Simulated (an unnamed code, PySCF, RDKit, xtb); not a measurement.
# Solving CBrClF2, step by step, part 2 of 2

Only the formula CBrClF2 is given. Aim: find the structure of lowest free energy at 298.15 K, then its properties.

xtb, the unnamed code and PySCF; isolated molecules. Earlier steps stand in the parts before.

## Step 13: Density, orbitals and dipole (PBE0/def2-TZVPD)

input.yaml

```yaml
crystal:
  periodic: [false, false, false]
  atoms:
    - {symbol: C, position_ang: [-0.740723, 0.187974, -1.413949]}
    - {symbol: Br, position_ang: [-1.689068, 0.714862, -3.052561]}
    - {symbol: Cl, position_ang: [0.552351, -0.994682, -1.743686]}
    - {symbol: F, position_ang: [-1.616898, -0.343820, -0.562997]}
    - {symbol: F, position_ang: [-0.210685, 1.275427, -0.856177]}
basis:
  gaussian:
    orbitals: def2-TZVPD
hamiltonian:
  xc: {name: PBE0}
output:
  forces: true
  orbitals: {seedname: orbitals}
```

Run with:

```
$ dft run input.yaml --threads 1 --pin off --max-ram 2610MiB --events-out events.jsonl --progress --plain --runs-dir runs
```

Standard output, cut to the lines that bear on the results:

```text
Warning: RAYON_NUM_THREADS=1 ignored (pool sized by the plan → 1); use --threads N
Functional definition: PBE0
  name "PBE0"
[...]
1348 factors; their error is unknown
[...]
mean field -89024.13086623 eV, -3271.5764666109 hartree, gradient 2.3e-5 eV, S^2 0.000000; 0 other end points of the search recorded, 0 dependent functions left out
[...]
reference -89024.13091343 eV, -3271.5764683455 hartree; 38, 38 occupied and 182, 182 virtual orbitals, 1348 factors
Total energy: -89024.13091343 eV, -3271.5764683455 hartree
Atom 0 at    -0.740723     0.187974    -1.413949 Å, force     0.069033    -0.079393    -0.107383 eV/Å
Atom 1 at    -1.689068     0.714862    -3.052561 Å, force     0.297334    -0.177667     0.444874 eV/Å
Atom 2 at     0.552351    -0.994682    -1.743686 Å, force    -0.491665     0.442620     0.086380 eV/Å
Atom 3 at    -1.616898    -0.343820    -0.562997 Å, force     0.340998     0.227737    -0.269968 eV/Å
Atom 4 at    -0.210685     1.275427    -0.856177 Å, force    -0.215700    -0.413297    -0.153903 eV/Å
Dipole moment:     0.013564    -0.025406    -0.075262 e Å
```

Run time: 13 s. Hardware: 1 thread of Intel Xeon Platinum 8488C (Sapphire Rapids), shared host; peak memory 0.68 GiB.

## Step 14: Frequencies after a tight-binding relaxation (GFN2-xTB)

start.xyz

```xyz
5
c423a
C     -0.740723     0.187974    -1.413949
Br    -1.689068     0.714862    -3.052561
Cl     0.552351    -0.994682    -1.743686
F     -1.616898    -0.343820    -0.562997
F     -0.210685     1.275427    -0.856177
```

Run with:

```
$ xtb start.xyz --gfn 2 --ohess tight
```

Standard output, cut to the lines that bear on the results:

```text
* xtb version 6.7.1
[...]
          :  # basis functions                  32          :
[...]
          :  # electrons                        32          :
[...]
          :  Hamiltonian                  GFN2-xTB          :
[...]
          :  net charge                          0          :
          :  unpaired electrons                  0          :
[...]
   *** convergence criteria satisfied after 14 iterations ***
[...]
   *** GEOMETRY OPTIMIZATION CONVERGED AFTER 6 ITERATIONS ***
[...]
   *** convergence criteria satisfied after 3 iterations ***
[...]
         ::                     SUMMARY                     ::
         :::::::::::::::::::::::::::::::::::::::::::::::::::::
         :: total energy             -20.219205025656 Eh    ::
         :: gradient norm              0.000245166868 Eh/a0 ::
         :: HOMO-LUMO gap              4.668319466214 eV    ::
         ::.................................................::
         :: SCC energy               -20.252150791578 Eh    ::
         :: -> isotropic ES            0.031478942880 Eh    ::
         :: -> anisotropic ES          0.003065537008 Eh    ::
         :: -> anisotropic XC         -0.016625180384 Eh    ::
         :: -> dispersion             -0.003521477281 Eh    ::
         :: repulsion energy           0.032945765922 Eh    ::
         :: add. restraining           0.000000000000 Eh    ::
         :: total charge               0.000000000000 e     ::
         :::::::::::::::::::::::::::::::::::::::::::::::::::::
[...]
        16        2.0000           -0.4676671             -12.7259 (HOMO)
        17                         -0.2961094              -8.0575 (LUMO)
[...]
     #   Z          covCN         q      C6AA      α(0)
     1   6 C        3.371     0.442    17.353     6.512
     2  35 Br       1.230    -0.046   186.298    22.007
     3  17 Cl       1.112    -0.087   101.892    15.443
     4   9 F        0.887    -0.154    10.766     3.877
     5   9 F        0.887    -0.154    10.766     3.877
[...]
          | TOTAL ENERGY              -20.219205025681 Eh   |
          | TOTAL ENTHALPY            -20.201851357952 Eh   |
          | TOTAL FREE ENERGY         -20.238775396488 Eh   |
          | GRADIENT NORM               0.000244750489 Eh/α |
[...]
```

## Step 15: Electronic excitations (TD-CAM-B3LYP/def2-SVPD)

An in-house driver calls PySCF's response routines at TD-CAM-B3LYP/def2-SVPD; it has no typed input.

Standard output:

```text
coarse grid: 29432 points
cycle   1  E = -3271.3950726443  dE = -2.821e-01  |g| = 9.424e-01  |ddm| = 2.651e+00
cycle   2  E = -3271.1952499394  dE =  1.998e-01  |g| = 1.451e+00  |ddm| = 2.014e+00
cycle   3  E = -3271.5936010376  dE = -3.984e-01  |g| = 5.255e-02  |ddm| = 1.247e+00
cycle   4  E = -3271.5939470695  dE = -3.460e-04  |g| = 2.533e-02  |ddm| = 9.814e-02
cycle   5  E = -3271.5940287403  dE = -8.167e-05  |g| = 3.522e-03  |ddm| = 2.908e-02
cycle   6  E = -3271.5940325415  dE = -3.801e-06  |g| = 1.051e-03  |ddm| = 8.426e-03
final grid: 59240 points
cycle   7  E = -3271.5939969226  dE = -3.123e-07  |g| = 8.514e-04  |ddm| = 3.230e-03
cycle   8  E = -3271.5939969415  dE = -1.887e-08  |g| = 9.091e-04  |ddm| = 1.666e-03
cycle   9  E = -3271.5939970661  dE = -1.246e-07  |g| = 1.031e-04  |ddm| = 7.194e-04
cycle  10  E = -3271.5939970685  dE = -2.398e-09  |g| = 3.128e-05  |ddm| = 1.502e-04
cycle  11  E = -3271.5939970690  dE = -4.379e-10  |g| = 1.215e-05  |ddm| = 9.930e-05
converged SCF energy = -3271.5939970690

Static polarisability (au): isotropic 51.676, principal 43.026 47.858 64.144

Singlet excitations
state   eV       nm        f      main configurations
  1   5.5775    222.3   0.00706   H->L 0.94
  2   5.6839    218.1   0.00000   H-1->L 0.96
  3   7.0398    176.1   0.00002   H-2->L 0.81, H-2->L+1 0.12
  4   7.1300    173.9   0.02692   H-3->L 0.59, H->L+1 0.21, H-3->L+1 0.09
  5   7.9222    156.5   0.01437   H->L+1 0.61, H-3->L 0.31
  6   8.1455    152.2   0.00236   H-1->L+1 0.78
  7   8.4852    146.1   0.19030   H-4->L 0.83
  8   8.5506    145.0   0.00225   H-2->L+1 0.71

Triplet excitations (Tamm-Dancoff, eV): 4.8450 4.9573 6.2237
```

The roots found:

| excited state | energy (eV) | strength |
| --- | --- | --- |
| 1 | 5.577 | 0.0071 |
| 2 | 5.684 | 0.0000 |
| 3 | 7.040 | 0.0000 |
| 4 | 7.130 | 0.0269 |
| 5 | 7.922 | 0.0144 |
| 6 | 8.146 | 0.0024 |
| 7 | 8.485 | 0.1903 |
| 8 | 8.551 | 0.0022 |

## Step 16: NMR shieldings (GIAO PBE0/pcSseg-1)

An in-house driver calls PySCF's response routines at GIAO PBE0/pcSseg-1; it has no typed input.

Standard output:

```text
coarse grid: 29432 points
cycle   1  E = -3270.9789441388  dE = -4.445e-01  |g| = 1.086e+00  |ddm| = 2.142e+00
cycle   2  E = -3270.6855353782  dE =  2.934e-01  |g| = 1.599e+00  |ddm| = 1.344e+00
cycle   3  E = -3271.1321936251  dE = -4.467e-01  |g| = 2.086e-01  |ddm| = 9.738e-01
cycle   4  E = -3271.1381614432  dE = -5.968e-03  |g| = 6.873e-02  |ddm| = 1.727e-01
cycle   5  E = -3271.1387914277  dE = -6.300e-04  |g| = 1.715e-02  |ddm| = 6.602e-02
cycle   6  E = -3271.1388432942  dE = -5.187e-05  |g| = 3.239e-03  |ddm| = 1.551e-02
cycle   7  E = -3271.1388450178  dE = -1.724e-06  |g| = 8.117e-04  |ddm| = 3.332e-03
final grid: 59240 points
cycle   8  E = -3271.1388235261  dE =  1.062e-08  |g| = 9.429e-04  |ddm| = 2.039e-03
cycle   9  E = -3271.1388234683  dE =  5.781e-08  |g| = 1.117e-03  |ddm| = 2.140e-03
cycle  10  E = -3271.1388237068  dE = -2.385e-07  |g| = 9.938e-05  |ddm| = 1.088e-03
cycle  11  E = -3271.1388237091  dE = -2.275e-09  |g| = 1.702e-05  |ddm| = 1.041e-04
cycle  12  E = -3271.1388237091  dE = -5.957e-11  |g| = 4.498e-06  |ddm| = 1.593e-05
converged SCF energy = -3271.1388237091

GIAO shielding tensors (ppm)
atom      isotropic    diamagn.    paramagn.     s11        s22        s33       span
  0 C       32.213     229.375    -197.162     25.857     26.616     44.165     18.308
  1 Br    1347.387    3118.758   -1771.371    495.656    622.186   2924.318   2428.662
  2 Cl     428.613    1144.488    -715.876    109.137    178.401    998.300    889.163
  3 F      165.248     472.582    -307.334    124.882    128.297    242.566    117.684
  4 F      165.244     473.344    -308.099    124.876    128.293    242.564    117.689
```

Isotropic shieldings, averaged over atoms that the bond graph makes equivalent (absolute, not shifts; non-relativistic, which misses 10 ppm and more beside bromine and heavier atoms):

| atoms | shielding (ppm) |
| --- | --- |
| C1 | 32.2 |
| Br2 | 1347.4 |
| Cl3 | 428.6 |
| F4, F5 | 165.2 |

## Step 17: The cation at the same geometry (PBE0/def2-TZVPD)

input.yaml

```yaml
crystal:
  periodic: [false, false, false]
  atoms:
    - symbol: C
      position_ang: [-0.740723, 0.187974, -1.413949]
    - symbol: Br
      position_ang: [-1.689068, 0.714862, -3.052561]
    - symbol: Cl
      position_ang: [0.552351, -0.994682, -1.743686]
    - symbol: F
      position_ang: [-1.616898, -0.343820, -0.562997]
    - symbol: F
      position_ang: [-0.210685, 1.275427, -0.856177]
basis:
  gaussian:
    orbitals: def2-TZVPD
total_charge: 1
magnetization:
  spin_polarized: true
  initial_magnetization: 1
hamiltonian:
  xc: pbe0
```

Run with:

```
$ dft run input.yaml --threads 1 --pin off --max-ram 2610MiB --events-out events.jsonl --progress --plain --runs-dir runs
```

Standard output:

```text
Warning: RAYON_NUM_THREADS=1 ignored (pool sized by the plan → 1); use --threads N
[... 2 set-up lines as earlier in the session ...]
  parameter a = 0.25
  parameter kappa = 0.804
  parameter beta = 0.06672455060314922
  exchange = (1 - a)*pbe_x(kappa = kappa, mu = beta*pi^2/3) + a*exact_x
  correlation = pbe_c(beta = beta)
1348 factors; their error is unknown
mean field evaluation 1: about -89004.8531 eV, gradient 4.8e1 eV
mean field evaluation 2: about -88967.3798 eV, gradient 1.1e2 eV
mean field evaluation 4: about -89012.0607 eV, gradient 8.7e0 eV
mean field evaluation 8: about -89012.5151 eV, gradient 1.2e-1 eV
mean field evaluation 16: about -89012.8727 eV, gradient 2.1e-3 eV
mean field evaluation 32: about -89011.9014 eV, gradient 8.7e0 eV
mean field -89012.87272509 eV, -3271.1627375548 hartree, gradient 8.0e-6 eV, S^2 0.755927; 2 other end points of the search recorded, 0 dependent functions left out
reference -89012.87276117 eV, -3271.1627388810 hartree; 38, 37 occupied and 182, 183 virtual orbitals, 1348 factors
Total energy: -89012.87276117 eV, -3271.1627388810 hartree
```

It took 53 s on 1 thread of Intel Xeon Platinum 8488C (Sapphire Rapids), shared host; peak memory 1.2 GiB.

Difference from the parent: 11.26 eV.

## Step 18: The anion at the same geometry (PBE0/def2-TZVPD)

input.yaml

```yaml
crystal:
  periodic: [false, false, false]
  atoms:
    - {symbol: C, position_ang: [-0.740723, 0.187974, -1.413949]}
    - {symbol: Br, position_ang: [-1.689068, 0.714862, -3.052561]}
    - {symbol: Cl, position_ang: [0.552351, -0.994682, -1.743686]}
    - {symbol: F, position_ang: [-1.616898, -0.343820, -0.562997]}
    - {symbol: F, position_ang: [-0.210685, 1.275427, -0.856177]}
basis:
  gaussian:
    orbitals: def2-TZVPD
total_charge: -1
magnetization:
  spin_polarized: true
  initial_magnetization: 1
hamiltonian:
  xc: pbe0
scf:
  lower_state_search: off
```

Run with:

```
$ dft run input.yaml --threads 1 --pin off --max-ram 2610MiB --events-out events.jsonl --progress --plain --runs-dir runs
```

Standard output, cut to the lines that bear on the results:

```text
Warning: RAYON_NUM_THREADS=1 ignored (pool sized by the plan → 1); use --threads N
[... 2 set-up lines as earlier in the session ...]
[...]
1348 factors; their error is unknown
[...]
mean field -89024.08766472 eV, -3271.5748789847 hartree, gradient 7.8e-6 eV, S^2 0.753529; 0 other end points of the search recorded, 0 dependent functions left out
reference -89024.08770899 eV, -3271.5748806115 hartree; 39, 38 occupied and 181, 182 virtual orbitals, 1348 factors
Total energy: -89024.08770899 eV, -3271.5748806115 hartree
Checks for a lower state left out: stability, starts, cluster_reference, orbital_swaps, neighbouring_geometries, increment
```

It took 14 s on 1 thread of Intel Xeon Platinum 8488C (Sapphire Rapids), shared host; peak memory 0.71 GiB.

Parent less the species with the added electron: -0.04 eV. The extra electron isn't bound at this geometry, so the number measures the basis, not the molecule.

## Step 19: The triplet at the same geometry (PBE0/def2-TZVPD)

input.yaml: that of step 18 with these lines changed.

```diff
@@ -11,9 +11,6 @@
     orbitals: def2-TZVPD
-total_charge: -1
+hamiltonian:
+  xc: pbe0
 magnetization:
   spin_polarized: true
-  initial_magnetization: 1
-hamiltonian:
-  xc: pbe0
-scf:
-  lower_state_search: off
+  initial_magnetization: 2
```

Run with:

```
$ dft run input.yaml --threads 1 --pin off --max-ram 2610MiB --events-out events.jsonl --progress --plain --runs-dir runs
```

Standard output, cut to the lines that bear on the results:

```text
Warning: RAYON_NUM_THREADS=1 ignored (pool sized by the plan → 1); use --threads N
[... 7 set-up lines as earlier in the session ...]
1348 factors; their error is unknown
mean field evaluation 1: about -89017.0512 eV, gradient 2.3e1 eV
mean field evaluation 2: about -89014.5939 eV, gradient 3.5e1 eV
mean field evaluation 4: about -89018.7551 eV, gradient 2.7e0 eV
mean field evaluation 8: about -89018.8227 eV, gradient 1.8e-1 eV
mean field evaluation 16: about -89019.1837 eV, gradient 5.4e-3 eV
mean field evaluation 32: about -89019.1837 eV, gradient 4.2e-6 eV
mean field -89019.18368532 eV, -3271.3946610656 hartree, gradient 4.0e-6 eV, S^2 2.006242; 3 other end points of the search recorded, 0 dependent functions left out
reference -89019.18373917 eV, -3271.3946630446 hartree; 39, 37 occupied and 181, 183 virtual orbitals, 1348 factors
Total energy: -89019.18373917 eV, -3271.3946630446 hartree
```

Wall time 53 s (1 thread of Intel Xeon Platinum 8488C (Sapphire Rapids), shared host); peak memory 1.2 GiB.

It lies 4.95 eV above the singlet.

## Step 20: Outcome

What follows sums up all 2 parts.

| quantity | value |
| --- | --- |
| lowest structure found | FC(F)(Cl)Br, singlet, Cs |
| next finalist | [Br].[F][C]([F])[Cl] ‡, singlet, 56.8 kcal/mol higher in G |
| share at equilibrium, among the finalists | 100.0 % |
| funnel | 11 starts, 10 minima at GFN2-xTB, 8 screening runs, 3 relaxed, 2 ranked |
| harmonic wavenumbers, lowest and highest (B3LYP/6-31G*) | 210 and 1220 cm⁻¹ |
| rotational constants, same geometry | 0.1267, 0.05434, 0.04758 cm⁻¹ |
| dipole moment (PBE0/def2-TZVPD) | 0.39 D |
| HOMO energy (PBE0/def2-TZVPD) | -8.94 eV |
| LUMO energy (PBE0/def2-TZVPD) | -1.75 eV |
| HOMO–LUMO gap (PBE0/def2-TZVPD) | 7.18 eV |
| lowest excitation (TD-CAM-B3LYP/def2-SVPD) | 5.58 eV (f = 0.007) |
| strongest of the states computed, same level | 8.49 eV (f = 0.190) |
| lowest triplet excitation, same level, Tamm-Dancoff | 4.84 eV |
| vertical ionisation energy | 11.26 eV |
| vertical electron affinity | -0.04 eV (unbound: the value depends on the basis) |
| vertical triplet less singlet | +4.95 eV |

**Reading.** The lowest structure found is `FC(F)(Cl)Br`. Among the finalists first place is clear (56.8 kcal/mol); structures outside the list aren't covered. B3LYP/6-31G*, HF/def2-SVP and MP2/def2-SVP already put its bonding pattern lowest among the structures in one piece. A large T1 diagnostic among the finalists warns that one reference determinant may not suffice. It concerns: the finalist [Br].[F][C]([F])[Cl] ‡ (singlet). Lowest found is not proven lowest: the search is finite, and each finalist counts with one conformer.

‡ marks the bonded skeleton alone, with all bonds drawn single: no Lewis structure was assigned that passes a check against the bond lengths.
